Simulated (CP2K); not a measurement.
**VOF3 (SMILES [O]=[V]([F])([F])[F]) at B3LYP/6-31G(d) (spherical functions)**

What is the vertical ionisation energy of VOF3 at B3LYP/6-31G* (spherical functions)? 

Program for the calculation: CP2K 2026.2.

2 further runs of the same task are left out: 2 that didn't finish.

**1. The molecule**

The species is VOF3 (5 atoms), meant as a singlet with charge 0. As SMILES, `[O]=[V]([F])([F])[F]`. The shape is that of a PBE0-D4/def2-TZVP optimisation.

Bond lengths: O1–V2 1.541 Å, V2–F3 1.712 Å, V2–F4 1.712 Å, V2–F5 1.712 Å. Angles: O1–V2–F3 108.5°, O1–V2–F4 108.5°, O1–V2–F5 108.5°, F3–V2–F4 110.4°, F3–V2–F5 110.4°, F4–V2–F5 110.4°.

**2. The energy at B3LYP/6-31G(d) (spherical functions)**

molecule.inp

```
&GLOBAL
  PROJECT molecule
  RUN_TYPE ENERGY
  PRINT_LEVEL MEDIUM
&END

&FORCE_EVAL
  METHOD QS
  &DFT
    BASIS_SET_FILE_NAME ./6_31gs.basis
    POTENTIAL_FILE_NAME POTENTIAL
    &QS
      METHOD GAPW
      EPS_DEFAULT 1.0E-10
    &END
    &MGRID
      CUTOFF 280
      REL_CUTOFF 50
      NGRIDS 4
    &END
    &POISSON
      PERIODIC NONE
      POISSON_SOLVER MULTIPOLE
    &END
    &SCF
      SCF_GUESS ATOMIC
      EPS_SCF 1.0E-05
      MAX_SCF 40
      &OT
        MINIMIZER DIIS
        PRECONDITIONER FULL_ALL
      &END
      &OUTER_SCF
        EPS_SCF 1.0E-05
        MAX_SCF 5
      &END
    &END
    &XC
      &XC_FUNCTIONAL
        &HYB_GGA_XC_B3LYP
        &END
      &END
      &HF
        FRACTION 0.2
        &SCREENING
          EPS_SCHWARZ 1.0E-10
        &END
        &MEMORY
          MAX_MEMORY 1050
        &END
      &END
    &END
    &PRINT
      &MOMENTS
        PERIODIC F
        REFERENCE COM
        MAX_MOMENT 1
      &END
      &MO_CUBES
        NLUMO 2
        NHOMO -1
        WRITE_CUBE F
      &END
      &LOWDIN ON
      &END
      &HIRSHFELD OFF
      &END
    &END
  &END
  &SUBSYS
    &CELL
      ABC 9.6 9.2 9.5
      PERIODIC NONE
    &END
    &COORD
      UNIT bohr
      O      1.0862146    -1.6567229     2.1932161
      V      0.0308025    -0.0461093     0.0090707
      F     -2.6218060     1.4841909     1.0521995
      F     -0.6940964    -2.0108576    -2.4566440
      F      2.2931827     2.0902261    -0.8760770
    &END
    &TOPOLOGY
      &CENTER_COORDINATES
      &END
    &END
    &KIND O
      BASIS_SET 6-31Gs
      POTENTIAL ALL
      LEBEDEV_GRID 194
      RADIAL_GRID 100
    &END
    &KIND V
      BASIS_SET 6-31Gs
      POTENTIAL ALL
      LEBEDEV_GRID 194
      RADIAL_GRID 100
    &END
    &KIND F
      BASIS_SET 6-31Gs
      POTENTIAL ALL
      LEBEDEV_GRID 194
      RADIAL_GRID 100
    &END
  &END
&END
```

The run is started by

```bash
$ OMP_NUM_THREADS=1 cp2k.psmp molecule.inp > molecule.out
```

Standard output, cut to the lines that bear on the results:

```text
CP2K| version string:                                       CP2K version 2026.2
[...]
 GLOBAL| Method name                                                        CP2K
[...]
 GLOBAL| Run type                                                         ENERGY
[...]
 DFT| Spin restricted Kohn-Sham (RKS) calculation                            RKS
 DFT| Multiplicity                                                             1
[...]
 DFT| Charge                                                                   0
[...]
 FUNCTIONAL| HYB_GGA_XC_B3LYP:
[...]
 QS| Method:                                                                GAPW
[...]
 QS| Density cutoff [a.u.]:                                                140.0
[...]
 QS| Relative density cutoff [a.u.]:                                        25.0
[...]
                             - Atoms:                                          5
[...]
                             - Spherical basis functions:                     90
[...]
 Number of electrons:                                                         58
[...]
     1 OT DIIS     0.15E+00    7.4     0.57537952     -1225.8802084935 -1.23E+03
[...]
    25 OT DIIS     0.15E+00    1.3     0.00000555     -1318.8856890292 -3.05E-08
  *** SCF run converged in    25 steps ***
[...]
  Overlap energy of the core charge distribution:               0.00000000583006
  Self energy of the core charge distribution:               -784.54200887794718
  Core Hamiltonian energy:                                   -588.32357911649717
  Hartree energy:                                             122.52350679079804
  Exchange-correlation energy:                                -20.12204937734656
  Hartree-Fock Exchange energy:                               -16.45294430726086
[...]
                     Mulliken Population Analysis
 #  Atom  Element  Kind  Atomic population                           Net charge
       1     O        1          8.383888                             -0.383888
       2     V        2         21.471566                              1.528434
       3     F        3          9.381496                             -0.381496
       4     F        3          9.381504                             -0.381504
       5     F        3          9.381546                             -0.381546
 # Total charge                             58.000000                  0.000000
[...]
  Dipole moment [Debye]
    X= -0.1590799E+00 Y=  0.2421528E+00 Z= -0.3285569E+00  Total=      0.4380571
[...]
 HOMO - LUMO gap [eV] :    6.745764
 ENERGY| Total FORCE_EVAL ( QS ) energy [hartree]          -1318.885689029222249
[...]
```

It took 92 s on 1 thread of Arm Neoverse V2, shared host; peak memory 0.54 GiB.

**3. The doublet cation, same level**

job.inp

```
&GLOBAL
  PROJECT_NAME job
  RUN_TYPE ENERGY
  PRINT_LEVEL MEDIUM
&END GLOBAL
&FORCE_EVAL
  METHOD QUICKSTEP
  &DFT
    BASIS_SET_FILE_NAME ./6_31gs.basis
    POTENTIAL_FILE_NAME POTENTIAL
    CHARGE 1
    MULTIPLICITY 2
    UKS T
    ! Quickstep
    &QS
      METHOD GAPW
      EPS_DEFAULT 1.0E-10
    &END QS
    &MGRID
      CUTOFF 280
      REL_CUTOFF 50
      NGRIDS 4
    &END MGRID
    ! no periodic images
    &POISSON
      PERIODIC NONE
      POISSON_SOLVER MULTIPOLE
    &END POISSON
    &SCF
      SCF_GUESS ATOMIC
      EPS_SCF 1.0E-05
      MAX_SCF 40
      &OT
        MINIMIZER CG
        PRECONDITIONER FULL_ALL
      &END OT
      &OUTER_SCF
        EPS_SCF 1.0E-05
        MAX_SCF 5
      &END OUTER_SCF
    &END SCF
    ! exchange and correlation
    &XC
      &XC_FUNCTIONAL
        &HYB_GGA_XC_B3LYP
        &END HYB_GGA_XC_B3LYP
      &END XC_FUNCTIONAL
      &HF
        FRACTION 0.2
        &SCREENING
          EPS_SCHWARZ 1.0E-10
        &END SCREENING
        &MEMORY
          MAX_MEMORY 1050
        &END MEMORY
      &END HF
    &END XC
    ! extra output
    &PRINT
      &MOMENTS
        PERIODIC F
        REFERENCE COM
        MAX_MOMENT 1
      &END MOMENTS
      &MO_CUBES
        NLUMO 2
        NHOMO -1
        WRITE_CUBE F
      &END MO_CUBES
      &LOWDIN ON
      &END LOWDIN
      &HIRSHFELD OFF
      &END HIRSHFELD
    &END PRINT
  &END DFT
  &SUBSYS
    &CELL
      ABC 9.6 9.2 9.5
      PERIODIC NONE
    &END CELL
    &COORD
      SCALED T
      O    0.56893229   0.40242391   0.62950526
      V    0.51075521   0.49506522   0.50784211
      F    0.36453646   0.58308696   0.56594737
      F    0.47079688   0.38205435   0.37049474
      F    0.63546354   0.61794565   0.45853684
    &END COORD
    &KIND O
      BASIS_SET 6-31Gs
      POTENTIAL ALL
      LEBEDEV_GRID 194
      RADIAL_GRID 100
    &END KIND
    &KIND V
      BASIS_SET 6-31Gs
      POTENTIAL ALL
      LEBEDEV_GRID 194
      RADIAL_GRID 100
    &END KIND
    &KIND F
      BASIS_SET 6-31Gs
      POTENTIAL ALL
      LEBEDEV_GRID 194
      RADIAL_GRID 100
    &END KIND
  &END SUBSYS
&END FORCE_EVAL
```

The run is started by

```bash
$ OMP_NUM_THREADS=1 cp2k.psmp -i job.inp > job.out 2>&1
```

Standard output, cut to the lines that bear on the results:

```text
CP2K| version string:                                       CP2K version 2026.2
[...]
 GLOBAL| Method name                                                        CP2K
[...]
 GLOBAL| Run type                                                         ENERGY
[...]
 DFT| Spin unrestricted (spin-polarized) Kohn-Sham calculation               UKS
 DFT| Multiplicity                                                             2
[...]
 DFT| Charge                                                                   1
[...]
 FUNCTIONAL| HYB_GGA_XC_B3LYP:
[...]
 QS| Method:                                                                GAPW
[...]
 QS| Density cutoff [a.u.]:                                                140.0
[...]
 QS| Relative density cutoff [a.u.]:                                        25.0
[...]
                             - Atoms:                                          5
[...]
                             - Spherical basis functions:                     90
[...]
 Number of electrons:                                                         29
[...]
     1 OT CG       0.15E+00    8.5     0.29737411     -1218.3890701184 -1.22E+03
[...]
    30 OT CG       0.30E+00    2.3     0.00000988     -1318.3887364801 -1.84E-07
  *** SCF run converged in    30 steps ***
[...]
  Overlap energy of the core charge distribution:               0.00000000583006
  Self energy of the core charge distribution:               -784.54200887794718
  Core Hamiltonian energy:                                   -588.99791926208968
  Hartree energy:                                             123.29395918507389
  Exchange-correlation energy:                                -19.79224900031611
  Hartree-Fock Exchange energy:                               -16.35416916588115
[...]
  Dipole moment [Debye]
    X=  0.7534493E+00 Y= -0.3873593E+00 Z=  0.8296072E+00  Total=      1.1857407
[...]
 HOMO - LUMO gap [eV] :    2.182933
 ENERGY| Total FORCE_EVAL ( QS ) energy [hartree]          -1318.388736480132366
[...]
```

Wall time 4.3 min (1 thread of Arm Neoverse V2, shared host); peak memory 0.65 GiB.

**4. Results**

Level: B3LYP/6-31G* (spherical functions).

| quantity | value |
| --- | --- |
| singlet VOF3: total energy | -1318.88569 Eh |
| singlet VOF3: dipole moment | 0.44 D |
| singlet VOF3: HOMO energy | -10.74 eV |
| singlet VOF3: LUMO energy | -3.99 eV |
| singlet VOF3: HOMO–LUMO gap | 6.75 eV |
| doublet cation: total energy | -1318.38874 Eh |
| doublet cation: HOMO energy (highest over α and β) | -18.51 eV |
| doublet cation: LUMO energy (lowest over α and β) | -16.33 eV |
| doublet cation: ⟨S²⟩ | 0.774 |
| vertical ionisation energy (to the doublet cation) | 13.523 eV |

In words: Removing an electron at fixed nuclei costs 13.52 eV (1305 kJ/mol). −ε(HOMO) before ionisation, 10.74 eV, is 2.79 eV below this ionisation energy.
